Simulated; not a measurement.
# GeP: the cost of one run

Program: an electronic-structure code. Level of theory: DFT PBEsol, scalar-relativistic, plane waves, PAW. These are calculated values, not measurements.

### 1 The structure to begin with

Symmetry: F-43m, No. 216, cubic system. The conventional cell has a = 5.725 Å, b = 5.725 Å, c = 5.725 Å, α = 90.00°, β = 90.00°, γ = 90.00°. Ge (site symmetry -43m) has 4 P at 2.48 Å as nearest neighbours. Around P (site symmetry -43m) lie 4 Ge at 2.48 Å.

Coordinates:

```
Ge P
1.0
     0.00000    2.86269    2.86269
     2.86269    0.00000    2.86269
     2.86269    2.86269    0.00000
Ge P
1 1
Direct
  0.00000 0.00000 0.00000
  0.75000 0.75000 0.75000
```

The structure comes from the Materials Project (structure only).

### 2 Probe: one point at the start

input.yaml reads:

```yaml
crystal:
  lattice:
    - [0.0, 2.862687, 2.862687]
    - [2.862687, 0.0, 2.862687]
    - [2.862687, 2.862687, 0.0]
  atoms:
    - { symbol: Ge, position: [0.0, 0.0, 0.0] }
    - { symbol: P, position: [0.75, 0.75, 0.75] }
basis:
  ecutwfc: 420
kpoints:
  mp_grid: { grid: [6, 6, 6] }
hamiltonian:
  xc: pbesol
scf:
  occupations: { method: gaussian, width: 0.1 }
output:
  forces: true
  stress: true
  eigenvalues: true
```

Run with:

```sh
$ dft run input.yaml --threads 1 --pin off --max-ram 1228MiB --backend cpu --events-out ev --progress --plain --runs-dir out
```

Q: Estimate wall time and peak memory on 1 thread of an Arm CPU, shared host.

About 1.5 s, with a peak of 0.28 GiB.
